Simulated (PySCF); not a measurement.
# C7H10: a tour of settings, part 2 of 2

PySCF 2.14.0. Atoms count from 0. Earlier steps stand in the parts before.

## (6) J couplings: HCTH407/LANL2DZ

What the job is given:

```
{"job": {"kind": "j", "xc": "HCTH407", "basis": "LANL2DZ", "scf": {"max_cycle": 98}}, "charge": 0, "multiplicity": 1}
C      2.256084    -0.968257    -1.126500
C      1.346003    -0.353897    -0.443258
C      0.441662     0.279758     0.260099
C      0.872857     1.299195     1.282672
C     -0.987481     0.010043     0.068613
C     -1.935765     0.619594     0.775548
C     -1.329585    -1.006603    -0.981433
H      2.693007    -1.897428    -0.792159
H      2.620948    -0.585964    -2.068190
H      1.956957     1.382107     1.294349
H      0.448400     2.273580     1.044927
H      0.533234     1.005694     2.274970
H     -1.723731     1.351325     1.534091
H     -2.977212     0.397883     0.613799
H     -0.950622    -0.687948    -1.951804
H     -2.405667    -1.143649    -1.051407
H     -0.866085    -1.963403    -0.744226
```

Method: HCTH407/LANL2DZ indirect spin-spin coupling, non-relativistic, gas phase.

The program printed:

```text
final grid: 132176 points
cycle   1  E = -272.5556687177  dE =  6.593e-01  |g| = 5.250e-01  |ddm| = 4.741e+00
cycle   2  E = -272.4921647954  dE =  6.350e-02  |g| = 6.987e-01  |ddm| = 1.554e+00
cycle   3  E = -272.6402289338  dE = -1.481e-01  |g| = 1.262e-01  |ddm| = 9.200e-01
cycle   4  E = -272.6454613283  dE = -5.232e-03  |g| = 3.138e-02  |ddm| = 2.227e-01
cycle   5  E = -272.6457089146  dE = -2.476e-04  |g| = 1.405e-02  |ddm| = 4.714e-02
cycle   6  E = -272.6457627239  dE = -5.381e-05  |g| = 4.355e-03  |ddm| = 1.972e-02
cycle   7  E = -272.6457677427  dE = -5.019e-06  |g| = 1.324e-03  |ddm| = 6.835e-03
cycle   8  E = -272.6457682735  dE = -5.308e-07  |g| = 3.030e-04  |ddm| = 2.191e-03
cycle   9  E = -272.6457682974  dE = -2.398e-08  |g| = 8.322e-05  |ddm| = 3.987e-04
cycle  10  E = -272.6457682993  dE = -1.891e-09  |g| = 3.057e-05  |ddm| = 1.330e-04
cycle  11  E = -272.6457682996  dE = -2.545e-10  |g| = 7.896e-06  |ddm| = 4.150e-05
converged SCF energy = -272.6457682996

Indirect spin-spin couplings (Hz)
  i      j    bonds     total        FC       PSO       DSO        SD
  0 C    1 C    1    110.967   118.588    -7.803     0.182         -
  0 C    2 C    2      2.379     3.071    -0.574    -0.118         -
  0 C    3 C    3      5.723     5.660     0.122    -0.059         -
  0 C    4 C    3      5.976     6.075    -0.050    -0.048         -
  0 C    5 C    4     -1.665    -1.612     0.018    -0.071         -
  0 C    7 H    1    176.796   175.539     0.540     0.717         -
  0 C    8 H    1    176.778   175.521     0.540     0.717         -
  0 C   10 H    4     -1.773    -1.598     0.117    -0.291         -
  0 C   11 H    4     -1.821    -1.647     0.115    -0.289         -
  0 C   12 H    5      0.852     1.018     0.089    -0.254         -
  0 C   13 H    5      1.355     1.518     0.092    -0.255         -
  0 C   14 H    5      0.712     0.651    -0.027     0.088         -
  0 C   15 H    5      0.156     0.321     0.096    -0.261         -
  0 C   16 H    5      0.733     0.664    -0.029     0.097         -
  1 C    2 C    1    112.474   119.804    -7.605     0.275         -
  1 C    3 C    2     -2.890    -2.836    -0.046    -0.007         -
  1 C    4 C    2     -4.956    -5.302     0.324     0.022         -
  1 C    5 C    3      8.885     8.439     0.526    -0.081         -
  1 C    6 C    3      1.782     1.770    -0.037     0.049         -
  1 C    7 H    2    -11.552    -9.717    -1.371    -0.464         -
  1 C    8 H    2    -11.550    -9.715    -1.370    -0.464         -
  1 C    9 H    3      4.913     4.908    -0.193     0.198         -
  1 C   10 H    3      6.054     6.356     0.001    -0.303         -
  1 C   11 H    3      6.084     6.387    -0.004    -0.300         -
  1 C   12 H    4     -2.402    -2.307     0.183    -0.278         -
  1 C   13 H    4     -1.406    -1.290     0.210    -0.326         -
  1 C   14 H    4     -0.752    -0.989    -0.045     0.283         -
  1 C   15 H    4     -0.436    -0.225     0.085    -0.296         -
  1 C   16 H    4     -0.745    -0.994    -0.045     0.293         -
  2 C    3 C    1     54.279    54.905    -0.867     0.242         -
  2 C    4 C    1     68.203    70.638    -2.748     0.313         -
  2 C    5 C    2     -2.093    -2.102     0.014    -0.005         -
  2 C    6 C    2      2.197     2.333    -0.156     0.019         -
  2 C    7 H    3     11.998    12.304     0.042    -0.348         -
  2 C    8 H    3     11.979    12.286     0.042    -0.348         -
  2 C    9 H    2     -5.116    -4.958    -0.112    -0.045         -
  2 C   10 H    2     -8.725    -8.809     0.083     0.001         -
  2 C   11 H    2     -8.746    -8.833     0.087    -0.000         -
  2 C   12 H    3      7.945     7.972    -0.113     0.087         -
  2 C   13 H    3     12.036    12.412     0.043    -0.418         -
  2 C   14 H    3      2.541     2.580    -0.103     0.064         -
  2 C   15 H    3      7.560     7.846     0.095    -0.381         -
  2 C   16 H    3      2.556     2.600    -0.108     0.065         -
  3 C    4 C    2     -0.284    -0.142    -0.152     0.011         -
  3 C    5 C    3      2.742     2.770    -0.042     0.014         -
  3 C    6 C    3      1.732     1.776     0.025    -0.069         -
  3 C    7 H    4     -4.638    -4.513     0.088    -0.213         -
  3 C    8 H    4     -4.637    -4.512     0.088    -0.213         -
  3 C    9 H    1    138.425   136.943     0.709     0.774         -
  3 C   10 H    1    140.241   138.785     0.661     0.796         -
  3 C   11 H    1    140.089   138.631     0.662     0.796         -
  3 C   12 H    4      0.275     0.037    -0.070     0.307         -
  3 C   13 H    4     -0.503    -0.287     0.102    -0.319         -
  3 C   14 H    4     -0.496    -0.358     0.094    -0.233         -
  3 C   15 H    4      0.557     0.750     0.113    -0.306         -
  3 C   16 H    4     -0.502    -0.361     0.095    -0.236         -
  4 C    5 C    1     85.830    94.461    -8.852     0.221         -
  4 C    6 C    1     53.693    54.677    -1.221     0.237         -
  4 C    7 H    4     -6.759    -6.606     0.029    -0.182         -
  4 C    8 H    4     -6.760    -6.606     0.028    -0.183         -
  4 C    9 H    3      6.239     6.551     0.064    -0.376         -
  4 C   10 H    3      2.224     2.321    -0.133     0.036         -
  4 C   11 H    3      2.178     2.282    -0.136     0.031         -
  4 C   12 H    2     -5.804    -3.894    -1.543    -0.367         -
  4 C   13 H    2     -3.849    -1.907    -1.581    -0.360         -
  4 C   14 H    2     -8.767    -8.749    -0.009    -0.009         -
  4 C   15 H    2     -4.598    -4.302    -0.222    -0.074         -
  4 C   16 H    2     -8.753    -8.737    -0.008    -0.009         -
  5 C    6 C    2      0.710     1.005    -0.256    -0.038         -
  5 C    7 H    5      4.524     4.692     0.067    -0.234         -
  5 C    8 H    5      4.524     4.693     0.068    -0.236         -
  5 C    9 H    4      0.405     0.662     0.084    -0.341         -
  5 C   10 H    4     -0.452    -0.479    -0.106     0.134         -
  5 C   11 H    4     -0.443    -0.470    -0.107     0.134         -
  5 C   12 H    1    164.690   163.685     0.190     0.815         -
  5 C   13 H    1    166.458   165.411     0.267     0.779         -
  5 C   14 H    3      6.847     7.188     0.032    -0.373         -
  5 C   15 H    3      5.636     5.844    -0.256     0.048         -
  5 C   16 H    3      6.904     7.245     0.032    -0.374         -
  6 C    7 H    5      0.305     0.379     0.019    -0.093         -
  6 C    8 H    5      0.301     0.374     0.018    -0.091         -
  6 C    9 H    4      0.173     0.348     0.124    -0.299         -
  6 C   10 H    4     -0.470    -0.332     0.099    -0.236         -
  6 C   11 H    4     -0.473    -0.333     0.100    -0.240         -
  6 C   12 H    3     10.360    10.766     0.082    -0.488         -
  6 C   13 H    3      7.553     7.634    -0.087     0.006         -
  6 C   14 H    1    138.482   136.959     0.700     0.822         -
  6 C   15 H    1    135.932   134.358     0.784     0.790         -
  6 C   16 H    1    138.485   136.964     0.698     0.823         -
  7 H    8 H    2    -19.348   -17.363     1.356    -3.341         -
  7 H   10 H    5      3.313     4.177     0.356    -1.220         -
  7 H   11 H    5      4.249     4.799     0.174    -0.723         -
  7 H   12 H    6     -2.985    -2.384     0.243    -0.844         -
  7 H   13 H    6     -3.245    -2.648     0.252    -0.849         -
  7 H   14 H    6     -1.281    -0.937     0.110    -0.454         -
  7 H   15 H    6     -0.834    -0.209     0.290    -0.915         -
  7 H   16 H    6     -0.683    -0.904    -0.203     0.424         -
  8 H   10 H    5      4.154     4.709     0.177    -0.732         -
  8 H   11 H    5      3.404     4.266     0.354    -1.217         -
  8 H   12 H    6     -2.993    -2.387     0.246    -0.853         -
  8 H   13 H    6     -3.252    -2.653     0.254    -0.853         -
  8 H   14 H    6     -0.688    -0.904    -0.202     0.418         -
  8 H   15 H    6     -0.835    -0.209     0.291    -0.917         -
  8 H   16 H    6     -1.263    -0.939     0.099    -0.423         -
  9 H   10 H    2    -16.591   -15.056     0.832    -2.368         -
  9 H   11 H    2    -16.668   -15.138     0.832    -2.362         -
  9 H   12 H    5     -0.678     0.019     0.372    -1.068         -
  9 H   13 H    5     -0.985     0.050     0.495    -1.529         -
  9 H   14 H    5     -0.518     0.046     0.364    -0.927         -
  9 H   15 H    5     -0.432     0.379     0.480    -1.292         -
  9 H   16 H    5     -0.523     0.046     0.368    -0.937         -
 10 H   11 H    2    -17.262   -15.908     0.932    -2.286         -
 10 H   12 H    5      1.319     0.137    -0.698     1.881         -
 10 H   13 H    5     -0.289     0.427     0.258    -0.974         -
 10 H   15 H    5     -0.589     0.015     0.358    -0.962         -
 10 H   16 H    5     -0.379     0.360     0.444    -1.183         -
 11 H   12 H    5      1.351     0.145    -0.711     1.917         -
 11 H   13 H    5     -0.271     0.447     0.259    -0.977         -
 11 H   14 H    5     -0.370     0.369     0.444    -1.184         -
 11 H   15 H    5     -0.597     0.011     0.360    -0.968         -
 12 H   13 H    2     -7.521    -5.517     1.089    -3.093         -
 12 H   14 H    4     -3.363    -2.148     0.461    -1.677         -
 12 H   15 H    4     -1.058     0.180     0.383    -1.622         -
 12 H   16 H    4     -3.350    -2.134     0.460    -1.677         -
 13 H   14 H    4     -3.387    -2.551     0.282    -1.118         -
 13 H   15 H    4      0.543    -0.425    -0.727     1.695         -
 13 H   16 H    4     -3.396    -2.558     0.282    -1.120         -
 14 H   15 H    2    -16.098   -14.591     0.837    -2.344         -
 14 H   16 H    2    -19.081   -17.855     0.879    -2.106         -
 15 H   16 H    2    -16.100   -14.591     0.835    -2.345         -
```

Run time: 12 s. Hardware: 1 thread of Arm Neoverse V2, shared host; peak memory 0.69 GiB.

The cap on cycles was not reached: the SCF converged in 11 cycles.

This basis has no tight s functions, so the Fermi-contact terms are rough.

A choice of the couplings up to four bonds, sorted by the number of bonds, with means over like pairs; isotopes 13C, 1H:

```csv
pair,bonds,J (Hz),Fermi contact (Hz),dihedral (°)
C0–H7,1,176.8,175.5,–
C5–H13,1,166.5,165.4,–
C5–H12,1,164.7,163.7,–
C3–H9,1,139.6,138.1,–
C6–H14,1,137.6,136.1,–
C1–C2,1,112.5,119.8,–
C0–C1,1,111.0,118.6,–
C4–C5,1,85.8,94.5,–
C2–C4,1,68.2,70.6,–
H7–H8,2,-19.3,-17.4,–
H14–H15,2,-17.1,-15.7,–
H9–H10,2,-16.8,-15.4,–
C1–H7,2,-11.6,-9.7,–
C2–H9,2,-7.5,-7.5,–
H12–H13,2,-7.5,-5.5,–
C4–H14,2,-7.4,-7.3,–
C4–H12,2,-5.8,-3.9,–
C1–C4,2,-5.0,-5.3,–
C2–H13,3,12.0,12.4,-180
C2–H7,3,12.0,12.3,–
C6–H12,3,10.4,10.8,180
C1–C5,3,8.9,8.4,179
C2–H12,3,7.9,8.0,0
C6–H13,3,7.6,7.6,0
C5–H14,3,6.5,6.8,–
C0–C4,3,6.0,6.1,–
C0–C3,3,5.7,5.7,–
C4–H7,4,-6.8,-6.6,–
C3–H7,4,-4.6,-4.5,–
H12–H14,4,-2.6,-1.4,–
C1–H12,4,-2.4,-2.3,–
H13–H14,4,-2.1,-1.8,–
C0–C5,4,-1.7,-1.6,–
C1–H13,4,-1.4,-1.3,–
C0–H10,4,-1.2,-1.1,–
```

The spin-dipole term was not solved, so all couplings lack that part.

## (7) Results

This closing draws on all 2 parts.

| quantity | value |
| --- | --- |
| lowest singlet (wB97X/def2-SVPD) | 5.72 eV (217 nm), f = 0.001 |
| brightest single state of those computed | state 2, 6.02 eV, f = 0.762 |
| lowest triplet | 3.58 eV |
| largest coupling of the table (HCTH407/LANL2DZ) | 1J(C,H) C0–H7, 176.8 Hz |
| property runs in this session | 5, of which 3 failed and 0 gave unsound results |

Single values in the summary come from the first run of each kind that ended normally (wB97X/def2-SVPD; HCTH407/LANL2DZ), which need not be the best level. The first singlet state (HOMO→LUMO+2 0.48, HOMO→LUMO+1 0.27) lies at 5.72 eV and is dark; of the 6 states computed, the strongest absorption comes from state 2 at 6.02 eV. The lowest triplet lies 2.14 eV below the lowest singlet (triplets in Tamm-Dancoff, singlets in full TDDFT). Of the pairs tabulated at HCTH407/LANL2DZ, C0–H7 (mean over like pairs) couples most strongly (176.8 Hz; Fermi contact 175.5 Hz). Couplings across rotatable bonds belong to this one conformer; where others are populated, the observed values are averages. Couplings from bases without tight functions are rough.
